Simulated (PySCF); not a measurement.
# C₃H₆NO₃S−: runs on many settings, part 2 of 2

PySCF 2.14.0. Atoms count from 0. The steps go on from the part before.

## Step 6: J couplings: PBE0/3-21G

The job: settings as JSON, then the geometry in Å.

```
{"job": {"kind": "j", "xc": "PBE0", "basis": "3-21G", "scf": {"conv": 1e-11, "level_shift": 0.2}}, "charge": -1, "multiplicity": 1}
N     -1.369961    -0.790553     1.471147
C     -1.513947    -0.909714     0.234347
C     -0.612932    -0.442399    -0.875931
C      0.096029     0.857461    -0.567155
S      1.598150     0.484466     0.430492
O      2.099295    -0.781953    -0.099588
O      2.484214     1.617705     0.185017
O      1.146380     0.403327     1.822823
H     -0.488574    -0.323343     1.740862
H     -2.415191    -1.433989    -0.103673
H      0.182637    -1.189807    -0.996357
H     -1.183461    -0.385449    -1.811251
H     -0.502952     1.556703     0.009299
H      0.479635     1.337073    -1.462198
```

With the program's defaults for keys left out, this is: PBE0/3-21G indirect spin-spin coupling, non-relativistic, gas phase.

What it wrote:

```text
final grid: 122224 points
cycle   1  E = -791.1947052917  dE =  1.898e+00  |g| = 1.385e+00  |ddm| = 4.094e+00
cycle   2  E = -791.2393076891  dE = -4.460e-02  |g| = 1.428e+00  |ddm| = 3.338e+00
cycle   3  E = -791.5872027835  dE = -3.479e-01  |g| = 2.657e-01  |ddm| = 1.141e+00
cycle   4  E = -791.6022771527  dE = -1.507e-02  |g| = 4.587e-02  |ddm| = 3.314e-01
cycle   5  E = -791.6028755110  dE = -5.984e-04  |g| = 1.404e-02  |ddm| = 1.037e-01
cycle   6  E = -791.6029140250  dE = -3.851e-05  |g| = 6.799e-03  |ddm| = 2.081e-02
cycle   7  E = -791.6029237406  dE = -9.716e-06  |g| = 1.608e-03  |ddm| = 6.318e-03
cycle   8  E = -791.6029243068  dE = -5.662e-07  |g| = 6.641e-04  |ddm| = 2.492e-03
cycle   9  E = -791.6029244107  dE = -1.039e-07  |g| = 1.469e-04  |ddm| = 8.476e-04
cycle  10  E = -791.6029244198  dE = -9.141e-09  |g| = 4.127e-05  |ddm| = 3.187e-04
cycle  11  E = -791.6029244210  dE = -1.199e-09  |g| = 1.775e-05  |ddm| = 1.253e-04
cycle  12  E = -791.6029244212  dE = -2.140e-10  |g| = 7.730e-06  |ddm| = 5.374e-05
cycle  13  E = -791.6029244213  dE = -4.229e-11  |g| = 4.616e-06  |ddm| = 2.525e-05
cycle  14  E = -791.6029244213  dE =  2.274e-13  |g| = 2.800e-06  |ddm| = 1.045e-05
level shift removed, Fock matrix diagonalised once more
converged SCF energy = -791.6029244213

Indirect spin-spin couplings (Hz)
  i      j    bonds     total        FC       PSO       DSO        SD
  0 N    1 C    1     -3.805    -8.413     6.020    -0.080    -1.332
  0 N    2 C    2      2.005     1.403     0.628     0.015    -0.042
  0 N    3 C    3     -0.304    -0.351     0.008    -0.010     0.050
  0 N    7 O    5      2.103     2.005    -0.034     0.019     0.113
  0 N    8 H    1    -38.392   -38.589     0.424    -0.471     0.244
  0 N    9 H    2     -5.798    -7.299     1.363     0.178    -0.041
  0 N   10 H    3     -2.668    -2.775     0.111     0.061    -0.066
  0 N   11 H    3     -0.746    -1.213     0.243     0.195     0.030
  0 N   13 H    4      0.194     0.029    -0.002     0.143     0.024
  1 C    2 C    1     28.166    28.744    -0.850     0.272         -
  1 C    3 C    2     -2.119    -2.069    -0.112     0.062         -
  1 C    4 S    3      0.080     0.091    -0.020     0.009         -
  1 C    7 O    4      0.413     0.396     0.024    -0.007         -
  1 C    8 H    2     -7.997    -5.240    -2.403    -0.354         -
  1 C    9 H    1    115.409   114.266     0.034     1.109         -
  1 C   10 H    2     -7.888    -8.106     0.066     0.152         -
  1 C   11 H    2     -4.572    -4.394    -0.191     0.014         -
  1 C   12 H    3      3.464     3.331    -0.112     0.245         -
  1 C   13 H    3      6.344     6.536     0.119    -0.311         -
  2 C    3 C    1     28.024    28.061    -0.324     0.287         -
  2 C    4 S    2     -0.166    -0.147    -0.044     0.024         -
  2 C    5 O    3     -1.490    -1.545     0.090    -0.035         -
  2 C    6 O    3     -0.302    -0.270    -0.085     0.053         -
  2 C    7 O    3      0.039    -0.001     0.032     0.008         -
  2 C    8 H    3      7.616     7.697    -0.300     0.218         -
  2 C    9 H    2     11.228    11.394    -0.064    -0.102         -
  2 C   10 H    1    104.593   102.518     0.841     1.234         -
  2 C   11 H    1     99.147    96.780     1.274     1.093         -
  2 C   12 H    2     -3.161    -3.271     0.102     0.007         -
  2 C   13 H    2     -2.780    -2.869     0.074     0.015         -
  3 C    4 S    1      0.597     0.635    -0.120     0.082         -
  3 C    5 O    2     -1.164    -1.671     0.501     0.005         -
  3 C    6 O    2     -2.618    -3.309     0.687     0.004         -
  3 C    7 O    2     -1.649    -2.333     0.680     0.004         -
  3 C    8 H    4     -0.232    -0.520    -0.222     0.510         -
  3 C    9 H    3      3.075     3.227     0.131    -0.284         -
  3 C   10 H    2     -6.059    -6.427     0.148     0.221         -
  3 C   11 H    2     -3.359    -3.515     0.143     0.013         -
  3 C   12 H    1    106.971   104.730     0.939     1.302         -
  3 C   13 H    1    106.595   104.339     0.988     1.267         -
  4 S   10 H    3      1.992     1.975    -0.103     0.120         -
  4 S   11 H    3      2.968     3.032    -0.001    -0.063         -
  4 S   12 H    2     -0.746    -0.740    -0.087     0.080         -
  4 S   13 H    2     -1.013    -1.018    -0.080     0.084         -
  5 O   10 H    4      1.007     1.325     0.134    -0.451         -
  5 O   11 H    4      0.153     0.142    -0.079     0.091         -
  5 O   12 H    3      0.652     0.275     0.056     0.321         -
  5 O   13 H    3      0.185     0.177    -0.058     0.066         -
  6 O    8 H    6      0.477     0.264     0.005     0.208         -
  6 O   10 H    4      0.337     0.111     0.005     0.221         -
  6 O   12 H    3      0.224     0.184    -0.010     0.049         -
  6 O   13 H    3      0.170     0.308    -0.007    -0.131         -
  7 O    8 H    6      4.167     4.646     0.241    -0.719         -
  7 O    9 H    5     -1.098    -1.172    -0.066     0.140         -
  7 O   12 H    3      0.385     0.440     0.061    -0.116         -
  7 O   13 H    3      0.121    -0.268     0.073     0.315         -
  8 H    9 H    3     16.178    19.112     0.533    -3.468         -
  8 H   10 H    4     -2.572    -2.781    -0.294     0.504         -
  8 H   11 H    4     -1.924    -0.890     0.516    -1.551         -
  8 H   12 H    5      1.507     0.110    -0.895     2.292         -
  8 H   13 H    5     -0.669     0.049     0.359    -1.077         -
  9 H   10 H    3      0.830     1.363     0.485    -1.018         -
  9 H   11 H    3      3.686     3.348    -0.119     0.457         -
  9 H   12 H    4     -0.588    -0.085     0.363    -0.867         -
 10 H   11 H    2    -15.348   -14.928     0.975    -1.395         -
 10 H   12 H    3      6.900     8.090     0.959    -2.149         -
 10 H   13 H    3      0.952     0.971     0.222    -0.242         -
 11 H   12 H    3      0.132     0.642     0.390    -0.900         -
 11 H   13 H    3      6.344     6.063    -0.171     0.452         -
 12 H   13 H    2    -12.136   -11.707     0.968    -1.397         -
```

Run time: 11 s. Hardware: 1 thread of Intel Xeon Platinum 8488C, shared host; peak memory 0.57 GiB.

The basis is not made for couplings: without tight functions at the nuclei these values are rough.

This run: J(C1,H9) 115.4 Hz, J(C3,H12) 106.8 Hz, J(C2,H10) 101.9 Hz (means over like pairs).

## Step 7: Comparing the runs: spin-spin couplings

Couplings (Hz), each a mean over the pairs like the one named, with basis size and wall time:

```
             run  C1–H9  C3–H12  C2–H10  C1–C2  C2–C3  N0–H8  H8–H9  functions  time
PBE0/aug-cc-pVDZ  162.6   145.9   132.3   93.5   81.7  -63.5   18.7        242  43 s
      PBE0/3-21G  115.4   106.8   101.9   28.2   28.0  -38.4   16.2         88  11 s
```

## Step 8: Outcome

What follows sums up all 2 parts.

```
                                                               quantity                                            value
                                 13C shifts against TMS (PBE0/pcSseg-1)                            173.7, 57.2, 37.4 ppm
 1H shifts against TMS (PBE0/pcSseg-1, means over atoms taken as alike)                      14.39, 8.03, 2.82, 2.11 ppm
                                 15N shifts against NH3 (PBE0/pcSseg-1)                                        384.0 ppm
                                 33S shifts against CS2 (PBE0/pcSseg-1)                                          312 ppm
17O shifts against H2O (PBE0/pcSseg-1, means over atoms taken as alike)                                        218.4 ppm
                                        lowest singlet (PBE0/def2-SVPD)                      4.87 eV (254 nm), f = 0.003
                               brightest single state of those computed                      state 4, 6.12 eV, f = 0.017
                                                         lowest triplet                                          4.17 eV
                       largest coupling of the table (PBE0/aug-cc-pVDZ)                          1J(C,H) C1–H9, 162.6 Hz
                                range of J(C1,H9), mean over like pairs                                115.4 to 162.6 Hz
                                          property runs in this session  5, of which 1 failed and 0 gave unsound results
```

What this shows: Single values in the summary come from the first sound run of each kind (PBE0/pcSseg-1; PBE0/def2-SVPD; PBE0/aug-cc-pVDZ), which need not be the best level. At PBE0/pcSseg-1: The widest tensor belongs to N0: span 695 ppm, with a paramagnetic part of -447 ppm. The lowest singlet, at 4.87 eV, is HOMO−1→LUMO 0.55, HOMO→LUMO 0.35 and is weak; of the 6 states computed, the strongest absorption comes from state 4 at 6.12 eV. The lowest triplet lies 0.71 eV below the lowest singlet (triplets in Tamm-Dancoff, singlets in full TDDFT). The lowest singlet lies above −ε(HOMO); no detachment energy was computed, so the anion's states may not be bound. Of the pairs tabulated at PBE0/aug-cc-pVDZ, C1–H9 couples most strongly (162.6 Hz; Fermi contact 162.0 Hz). Couplings across rotatable bonds belong to this one conformer; where others are populated, the observed values are averages, and the simulated multiplets take (2 J gauche + J anti)/3 across rotating chain bonds. The coupling C1–H9, as a mean over pairs of its kind, runs from 115.4 Hz (PBE0/3-21G) to 162.6 Hz (PBE0/aug-cc-pVDZ). Couplings from bases without tight functions are rough.
